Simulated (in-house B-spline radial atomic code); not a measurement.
**Mc⁸⁹⁺: ionisation energy by several methods**

Wanted: one ionisation energy, Mc⁸⁹⁺ to configuration [Ar] 3d7, up the ladder of functionals.

Method: scalar-relativistic (X2C), several functionals, spin-polarised; spherical all-electron atom at the radial basis limit. Code: in-house B-spline radial atomic code version 1.

### Step 1. The system

| Property | Result |
| --- | --- |
| element | moscovium (Z = 115) |
| charge | +89 |
| electrons | 26 |
| configuration | [Ar] 3d8 |
| nucleus | Fermi, rms radius 6.104 fm |

Outer shells as boxes (Hund's rule):

[Ar] 3d8
```
[Ar] core
3d [↑↓][↑↓][↑↓][↑ ][↑ ]
```

Where spins are not typed, each open shell is filled with up spins first.

The configuration is taken from the isoelectronic series, and need not be the lowest at this charge.

### Step 2. r2SCAN

Settings, as recorded:

```ini
Z = 115
electrons = 26.0
configuration = [Ar] 3d8
hamiltonian = x2c
method = r2scan
spin_polarised = True
nucleus = fermi
rms_radius = 6.103572572549927
mass_number = 290
atomic_mass = 290.196235
speed_of_light = 137.035999084
```

The program writes no log. Results of the run, from its result record (rounded, main fields):

```text
{
  "status": "converged",
  "scf [iteration, energy, orbital gradient]": [
    [1, -41193.319982, 0.291],
    [2, -41193.332982, 0.00174],
    [3, -41193.3329823, 0.000863],
    [4, -41193.3329823, 0.000428],
    [5, -41193.3329824, 8.01e-06],
    [6, -41193.3329824, 7.09e-07]
  ],
  "energy [hartree]": {"total": -41193.3329824, "kinetic": 64233.1092535, "nuclear": -109552.991607, "coulomb": 4586.52947506, "xc": -459.980103818},
  "orbitals [hartree, bohr; first row names the columns]": [
    ["name", "occ", "eps", "<r>", "<r^2>", "<1/r>", "r_max"],
    ["1s up", 1.0, -7836.2408, 0.0082297, 0.00010463, 255.1, 0.0037219],
    ["1s down", 1.0, -7836.2381, 0.0082297, 0.00010463, 255.1, 0.0037219],
    ["2s up", 1.0, -1832.6073, 0.037668, 0.0017613, 64.805, 0.032115],
    ["2s down", 1.0, -1832.0082, 0.037655, 0.0017601, 64.833, 0.03211],
    ["2p up", 3.0, -1443.1662, 0.038611, 0.0018569, 34.436, 0.02926],
    ["2p down", 3.0, -1442.5763, 0.038593, 0.0018551, 34.451, 0.029251],
    ["3s up", 1.0, -676.19724, 0.099193, 0.011433, 21.988, 0.093483],
    ["3s down", 1.0, -675.2877, 0.099249, 0.011445, 21.96, 0.093507],
    ["3p up", 3.0, -569.42885, 0.10716, 0.013445, 14.006, 0.1008],
    ["3p down", 3.0, -568.60457, 0.10723, 0.013462, 13.991, 0.10083],
    ["3d up", 5.0, -503.47896, 0.099922, 0.011578, 11.904, 0.083847],
    ["3d down", 3.0, -502.43617, 0.10001, 0.011601, 11.895, 0.083914]
  ],
  "sum_r [bohr^k]": {"-1": 1069.634, "1": 1.964663, "2": 0.2111609},
  "radius_at_0.001 [bohr]": 0.3908,
  "radius_enclosing [bohr]": {"0.5": 0.071, "0.9": 0.1396, "0.99": 0.2011},
  "slater [hartree]": {
    "F0(3p up,3p up)": 8.4215,
    "F2(3p up,3p up)": 4.0744,
    "F0(3p up,3p down)": 8.4184,
    "F2(3p up,3p down)": 4.0736,
    "F0(3p up,3d up)": 8.6091,
    "F2(3p up,3d up)": 4.0933,
    "G1(3p up,3d up)": 4.4685,
    "G3(3p up,3d up)": 2.9661,
    "F0(3p up,3d down)": 8.6056,
    "F2(3p up,3d down)": 4.092,
    "F0(3p down,3p down)": 8.4154,
    "F2(3p down,3p down)": 4.0728,
    "F0(3p down,3d up)": 8.606,
    "F2(3p down,3d up)": 4.0924,
    "F0(3p down,3d down)": 8.6026,
    "F2(3p down,3d down)": 4.0911,
    "G1(3p down,3d down)": 4.4689,
    "G3(3p down,3d down)": 2.9654,
    "F0(3d up,3d up)": 9.0501,
    "F2(3d up,3d up)": 4.6491,
    "F4(3d up,3d up)": 3.0011,
    "F0(3d up,3d down)": 9.046,
    "F2(3d up,3d down)": 4.6463,
    "F4(3d up,3d down)": 2.9991,
    "F0(3d down,3d down)": 9.0419,
    "F2(3d down,3d down)": 4.6435,
    "F4(3d down,3d down)": 2.9971
  },
  "ionisation_energy [hartree]": 506.533194
}
```

Run time: 0.25 s. Hardware: 1 thread, shared host.

The run also solves the next ion with the same method; the record keeps the difference, ionisation_energy. radius_at_0.001 is where the density falls to 0.001 electrons per bohr³. Meta-GGA runs start from a PBE run whose iterations are not counted.

Radial density 4πr²n(r) and radial functions P(r) = rR(r):

| r (bohr) | 4πr²n | 3p down | 3d down |
| --- | --- | --- | --- |
| 0.000756 | 113.8 | 0.0680 | 0.0002 |
| 0.00105 | 141.1 | 0.1014 | 0.0005 |
| 0.00145 | 168.9 | 0.1509 | 0.0011 |
| 0.00202 | 194.9 | 0.2278 | 0.0025 |
| 0.00279 | 212.4 | 0.3402 | 0.0055 |
| 0.00387 | 216.2 | 0.5080 | 0.0123 |
| 0.00537 | 202.0 | 0.7484 | 0.0273 |
| 0.00745 | 174.1 | 1.0742 | 0.0600 |
| 0.0103 | 150.7 | 1.4716 | 0.1286 |
| 0.0143 | 156.7 | 1.8855 | 0.2700 |
| 0.0198 | 198.2 | 2.1435 | 0.5383 |
| 0.0275 | 232.6 | 1.9626 | 1.0106 |
| 0.0381 | 205.2 | 1.0331 | 1.7187 |
| 0.0529 | 154.4 | -0.6867 | 2.5703 |
| 0.0733 | 167.0 | -2.5302 | 3.2008 |
| 0.102 | 171.1 | -3.3260 | 3.1046 |
| 0.141 | 84.67 | -2.5094 | 2.1455 |
| 0.195 | 14.81 | -1.0601 | 0.9306 |
| 0.271 | 0.6212 | -0.2084 | 0.2057 |
| 0.375 | 0.004258 | -0.0155 | 0.0187 |

Clear maxima of the radial density (full grid of the record): 0.0033, 0.028, 0.086 bohr.

X-ray form factor of the spherical density:

| sinθ/λ (1/Å) | f (electrons) |
| --- | --- |
| 0 | 26.000 |
| 0.1 | 25.984 |
| 0.2 | 25.938 |
| 0.3 | 25.860 |
| 0.4 | 25.753 |
| 0.6 | 25.448 |
| 0.8 | 25.030 |
| 1 | 24.506 |
| 1.4 | 23.184 |
| 1.8 | 21.574 |
| 2.5 | 18.384 |
| 4 | 11.977 |
| 6 | 7.227 |

### Step 3. OLYP

The settings differ from step 2 so:

```diff
@@ -4,3 +4,3 @@
 hamiltonian = x2c
-method = r2scan
+method = optx,lyp
 spin_polarised = True
```

From the record:

```text
{
  "status": "converged",
  "scf [iteration, energy, orbital gradient]": [
    [1, -41102.3464008, 14.4],
    [2, -41200.9672332, 1.3],
    [3, -41201.8295869, 0.58],
    [4, -41202.0026455, 0.259],
    [5, -41202.0454424, 0.0271],
    [6, -41202.0459312, 4.06e-05],
    [7, -41202.0459312, 6.23e-07]
  ],
  "energy [hartree]": {"total": -41202.0459312, "kinetic": 64269.2531982, "nuclear": -109590.127266, "coulomb": 4587.62454585, "xc": -468.796409138},
  "orbitals [hartree, bohr; first row names the columns]": [
    ["name", "occ", "eps", "<r>"],
    ["1s up", 1.0, -7829.1673, 0.0082297],
    ["1s down", 1.0, -7829.1613, 0.0082297],
    ["2s up", 1.0, -1830.3722, 0.037674],
    ["2s down", 1.0, -1829.9029, 0.037663],
    ["2p up", 3.0, -1441.8388, 0.03861],
    ["2p down", 3.0, -1441.3685, 0.038596],
    ["3s up", 1.0, -675.21183, 0.099176],
    ["3s down", 1.0, -674.47785, 0.099211],
    ["3p up", 3.0, -568.86212, 0.10716],
    ["3p down", 3.0, -568.19135, 0.10721],
    ["3d up", 5.0, -503.4718, 0.099863],
    ["3d down", 3.0, -502.63791, 0.099935]
  ],
  "sum_r [bohr^k]": {"-1": 1070.099, "1": 1.964054, "2": 0.2110316},
  "ionisation_energy [hartree]": 506.791963
}
```

It took 0.15 s on 1 thread, shared host.

### Step 4. BLYP

The settings differ from step 3 so:

```diff
@@ -4,3 +4,3 @@
 hamiltonian = x2c
-method = optx,lyp
+method = b88,lyp
 spin_polarised = True
```

From the record:

```text
{
  "status": "converged",
  "scf [iteration, energy, orbital gradient]": [
    [1, -41100.1931459, 14.3],
    [2, -41198.2726903, 1.31],
    [3, -41199.1547603, 0.585],
    [4, -41199.3311575, 0.261],
    [5, -41199.3745626, 0.0279],
    [6, -41199.3750745, 3.52e-05],
    [7, -41199.3750745, 4.94e-07]
  ],
  "energy [hartree]": {"total": -41199.3750745, "kinetic": 64270.1508843, "nuclear": -109590.175261, "coulomb": 4586.72882838, "xc": -466.079526469},
  "orbitals [hartree, bohr; first row names the columns]": [
    ["name", "occ", "eps", "<r>"],
    ["1s up", 1.0, -7831.0743, 0.008228],
    ["1s down", 1.0, -7831.0694, 0.0082279],
    ["2s up", 1.0, -1829.9775, 0.037671],
    ["2s down", 1.0, -1829.5469, 0.037662],
    ["2p up", 3.0, -1441.3344, 0.038607],
    ["2p down", 3.0, -1440.9052, 0.038595],
    ["3s up", 1.0, -674.81946, 0.099196],
    ["3s down", 1.0, -674.11435, 0.09923],
    ["3p up", 3.0, -568.49052, 0.10721],
    ["3p down", 3.0, -567.84774, 0.10726],
    ["3d up", 5.0, -503.03625, 0.099918],
    ["3d down", 3.0, -502.26019, 0.099981]
  ],
  "sum_r [bohr^k]": {"-1": 1070.104, "1": 1.964745, "2": 0.2112153},
  "ionisation_energy [hartree]": 506.43085
}
```

It took 0.15 s on 1 thread, shared host.

### Step 5. revTPSS

The settings differ from step 4 so:

```diff
@@ -4,3 +4,3 @@
 hamiltonian = x2c
-method = b88,lyp
+method = revtpss,revtpss
 spin_polarised = True
```

From the record:

```text
{
  "status": "converged",
  "scf [iteration, energy, orbital gradient]": [
    [1, -41190.9991932, 0.176],
    [2, -41191.0060356, 0.0017],
    [3, -41191.006037, 0.00083],
    [4, -41191.0060374, 0.000405],
    [5, -41191.0060375, 6.26e-05],
    [6, -41191.0060375, 3.93e-05],
    [7, -41191.0060375, 1.67e-05],
    [8, -41191.0060375, 3.51e-06],
    [9, -41191.0060375, 8.93e-07]
  ],
  "energy [hartree]": {"total": -41191.0060375, "kinetic": 64233.8553572, "nuclear": -109553.370188, "coulomb": 4586.12571174, "xc": -457.616918919},
  "orbitals [hartree, bohr; first row names the columns]": [
    ["name", "occ", "eps", "<r>"],
    ["1s up", 1.0, -7833.1085, 0.0082275],
    ["1s down", 1.0, -7833.1056, 0.0082274],
    ["2s up", 1.0, -1830.2153, 0.037669],
    ["2s down", 1.0, -1829.8659, 0.037659],
    ["2p up", 3.0, -1441.3097, 0.038609],
    ["2p down", 3.0, -1440.9051, 0.038596],
    ["3s up", 1.0, -675.08182, 0.099212],
    ["3s down", 1.0, -674.35274, 0.099251],
    ["3p up", 3.0, -568.64226, 0.1072],
    ["3p down", 3.0, -567.97469, 0.10726],
    ["3d up", 5.0, -503.01504, 0.099933],
    ["3d down", 3.0, -502.19017, 0.10001]
  ],
  "sum_r [bohr^k]": {"-1": 1069.665, "1": 1.964936, "2": 0.2112434},
  "ionisation_energy [hartree]": 506.344568
}
```

Run time: 0.3 s. Hardware: 1 thread, shared host.

### Step 6. Results

| method | rung | total energy (hartree) | ΔSCF (eV) | −ε highest (eV) |
| --- | --- | --- | --- | --- |
| OLYP | GGA | -41202.0459 | 13790.5 | 13677.5 (3d down) |
| BLYP | GGA | -41199.3751 | 13780.7 | 13667.2 (3d down) |
| r2SCAN | meta-GGA | -41193.3330 | 13783.5 | 13672.0 (3d down) |
| revTPSS | meta-GGA | -41191.0060 | 13778.3 | 13665.3 (3d down) |

For the ionisation energy the methods span 12.2 eV, from revTPSS (13778.3 eV) to OLYP (13790.5 eV), which is 0.088 % of the mean. No tabulated value is at hand. Relativistic terms that a run leaves out are large in so heavy an atom.

Members of this set that are not shown: 3 used exact exchange with fractional occupations of an open shell, which is unsound here.

What each method cost (CPU seconds, one thread, shared host; runs marked * also made radial tables):

| method | CPU time |
| --- | --- |
| OLYP | 0.15 s |
| BLYP | 0.15 s |
| r2SCAN* | 0.25 s |
| revTPSS | 0.3 s |
